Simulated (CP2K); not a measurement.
**IPEA1-xTB run of Si2H6TeO2 (SMILES O[SiH](O)[SiH2][TeH])**

Aim: the vertical ionisation energy of Si2H6TeO2 at IPEA1-xTB, from 2 runs. 

Program for the calculation: CP2K 2026.2.

2 further runs of the same task are left out: 2 set aside as unsound or not needed.

## Step 1: The structure to begin with

Si2H6TeO2 has 11 atoms, charge 0, and is taken as a singlet. SMILES: `O[SiH](O)[SiH2][TeH]`. Geometry: a rough force-field guess. This is one conformer, not always the lowest.

Bond lengths: O1–Si2 1.684 Å, Si2–O3 1.741 Å, Si2–Si4 2.281 Å, Si4–Te5 2.509 Å, O1–H6 0.970 Å, Si2–H7 1.480 Å, O3–H8 1.001 Å, Si4–H9 1.431 Å, Si4–H10 1.441 Å, Te5–H11 1.721 Å. Some angles: O1–Si2–O3 110.4°, O1–Si2–Si4 107.4°, O3–Si2–Si4 111.6°, Si2–Si4–Te5 106.4°, O1–Si2–H7 110.1°, O3–Si2–H7 110.2°, Si4–Si2–H7 107.0°, Si2–O1–H6 108.4°, Si2–O3–H8 100.2°, Si2–Si4–H9 110.0°.

## Step 2: The energy at IPEA1-xTB

molecule.xyz reads:

```xyz
11

O     -0.693900     2.017500     0.537400
Si    -0.307200     0.879500    -0.641800
O     -1.711900    -0.057900    -1.063100
Si     1.359300    -0.432800     0.196900
Te     0.399100    -1.606400     2.195500
H     -1.115300     1.558100     1.280100
H      0.235500     1.555100    -1.841200
H     -1.319000    -0.664500    -1.756100
H      2.460400     0.381900     0.612400
H      1.672200    -1.440600    -0.784400
H     -0.913700    -2.246900     1.284900
```

mol.inp reads:

```
&GLOBAL
  PROJECT_NAME mol
  RUN_TYPE ENERGY
  PRINT_LEVEL MEDIUM
&END

&FORCE_EVAL
  METHOD Quickstep
  &DFT
    CHARGE 0
    MULTIPLICITY 1
    &QS
      METHOD XTB
      EPS_DEFAULT 1.0E-10
      &XTB
        GFN_TYPE TBLITE
        &TBLITE
          METHOD IPEA1
        &END
        CHECK_ATOMIC_CHARGES F
      &END
    &END
    &POISSON
      PERIODIC NONE
      POISSON_SOLVER ANALYTIC
    &END
    &SCF
      SCF_GUESS ATOMIC
      EPS_SCF 1.0E-07
      MAX_SCF 150
      ADDED_MOS 4
      &DIAGONALIZATION
        ALGORITHM STANDARD
      &END
      &MIXING
        METHOD DIRECT_P_MIXING
        ALPHA 0.4
      &END
      &SMEAR ON
        METHOD FERMI_DIRAC
        ELECTRONIC_TEMPERATURE [K] 300
      &END
    &END
    &PRINT
      &MOMENTS
        PERIODIC F
        REFERENCE COM
        MAX_MOMENT 1
      &END
      &MO ON
        ENERGIES T
        OCCUPATION_NUMBERS T
        NDIGITS 6
        &EACH
          QS_SCF 0
        &END
        ADD_LAST NUMERIC
      &END
      &HIRSHFELD OFF
      &END
    &END
  &END
  &SUBSYS
    &CELL
      ABC [angstrom] 14.2 14.3 14
      PERIODIC NONE
    &END
    &TOPOLOGY
      COORD_FILE_NAME molecule.xyz
      COORD_FILE_FORMAT XYZ
      &CENTER_COORDINATES
      &END
    &END
  &END
&END
```

On the command line:

```bash
$ OMP_NUM_THREADS=1 cp2k.psmp -i mol.inp > mol.out 2>&1
```

Output:

```text
CP2K| version string:                                       CP2K version 2026.2
[...]
 GLOBAL| Method name                                                        CP2K
[...]
 GLOBAL| Run type                                                         ENERGY
[...]
                             - Atoms:                                         11
[...]
                             - Spherical basis functions:                     49
[...]
 Number of electrons:                                                         32
[...]
  *** SCF run converged in    19 steps ***
[...]
  Fermi energy:                                                -0.27931190122336
[...]
 TB_DIPOLE| Moment [Debye]          0.01106515      -1.48118555       0.19017209
 TB_DIPOLE| Derivative [a.u.]       0.00000000       0.00000000       0.00000000
[...]
 ENERGY| Total FORCE_EVAL ( QS ) energy [hartree]            -20.531049874530392
[...]
```

Wall time 0.53 s (1 thread of Arm Neoverse N1, shared host); peak memory 0.14 GiB.

## Step 3: The doublet cation, same level

molecule.xyz is that of step 2.

qs.inp reads:

```
&GLOBAL
 PROJECT_NAME qs
 RUN_TYPE ENERGY
 PRINT_LEVEL MEDIUM
&END GLOBAL

&FORCE_EVAL
 METHOD QUICKSTEP
 &DFT
  CHARGE 1
  MULTIPLICITY 2
  UKS T
  &QS
   METHOD XTB
   EPS_DEFAULT 1.0E-10
   &XTB
    GFN_TYPE TBLITE
    &TBLITE
     METHOD IPEA1
    &END TBLITE
    CHECK_ATOMIC_CHARGES F
   &END XTB
  &END QS
  &POISSON
   PERIODIC NONE
   POISSON_SOLVER ANALYTIC
  &END POISSON
  &SCF
   SCF_GUESS ATOMIC
   EPS_SCF 1.0E-07
   MAX_SCF 150
   ADDED_MOS 4
   &DIAGONALIZATION
    ALGORITHM STANDARD
   &END DIAGONALIZATION
   &MIXING
    METHOD DIRECT_P_MIXING
    ALPHA 0.4
   &END MIXING
   &SMEAR ON
    METHOD FERMI_DIRAC
    ELECTRONIC_TEMPERATURE [K] 300
   &END SMEAR
  &END SCF
  &PRINT
   &MOMENTS
    PERIODIC F
    REFERENCE COM
    MAX_MOMENT 1
   &END MOMENTS
   &MO ON
    ENERGIES T
    OCCUPATION_NUMBERS T
    NDIGITS 6
    &EACH
     QS_SCF 0
    &END EACH
    ADD_LAST NUMERIC
   &END MO
   &HIRSHFELD OFF
   &END HIRSHFELD
  &END PRINT
 &END DFT
 &SUBSYS
  &CELL
   ABC 14.2 14.3 14
   PERIODIC NONE
  &END CELL
  &TOPOLOGY
   COORD_FILE_NAME molecule.xyz
   COORD_FILE_FORMAT XYZ
   &CENTER_COORDINATES
   &END CENTER_COORDINATES
  &END TOPOLOGY
 &END SUBSYS
&END FORCE_EVAL
```

On the command line:

```bash
$ OMP_NUM_THREADS=1 cp2k.psmp qs.inp > qs.out
```

Output:

```text
CP2K| version string:                                       CP2K version 2026.2
[...]
 GLOBAL| Method name                                                        CP2K
[...]
 GLOBAL| Run type                                                         ENERGY
[...]
                             - Atoms:                                         11
[...]
                             - Spherical basis functions:                     49
[...]
 Number of electrons:                                                         16
[...]
  *** SCF run converged in    24 steps ***
[...]
  Fermi energy:                                                -0.52165664033788
[...]
 TB_DIPOLE| Moment [Debye]          0.78177305       0.68027172      -3.78637977
 TB_DIPOLE| Derivative [a.u.]       0.00000000       0.00000000       0.00000000
[...]
 ENERGY| Total FORCE_EVAL ( QS ) energy [hartree]            -20.080040631396351
[...]
```

Run time: 0.59 s. Hardware: 1 thread of Arm Neoverse N1, shared host; peak memory 0.14 GiB.

## Step 4: Outcome

At IPEA1-xTB:

| quantity | value |
| --- | --- |
| singlet Si2H6TeO2: total energy | -20.53105 Eh |
| singlet Si2H6TeO2: dipole moment (from atomic charges alone) | 1.49 D |
| singlet Si2H6TeO2: HOMO energy | -10.47 eV |
| singlet Si2H6TeO2: LUMO energy | -6.72 eV |
| singlet Si2H6TeO2: HOMO–LUMO gap | 3.75 eV |
| doublet cation: total energy | -20.08004 Eh |
| doublet cation: HOMO energy (highest over α and β) | -14.29 eV |
| doublet cation: LUMO energy (lowest over α and β) | -14.10 eV |
| vertical ionisation energy (to the doublet cation) | 12.273 eV |

In words: The vertical ionisation energy comes to 12.27 eV (283 kcal/mol). No empirical shift is applied, and without it xTB methods put this difference several eV too high. The dipole (singlet Si2H6TeO2) comes from point charges on the atoms alone, without atomic dipoles, so it is partial.
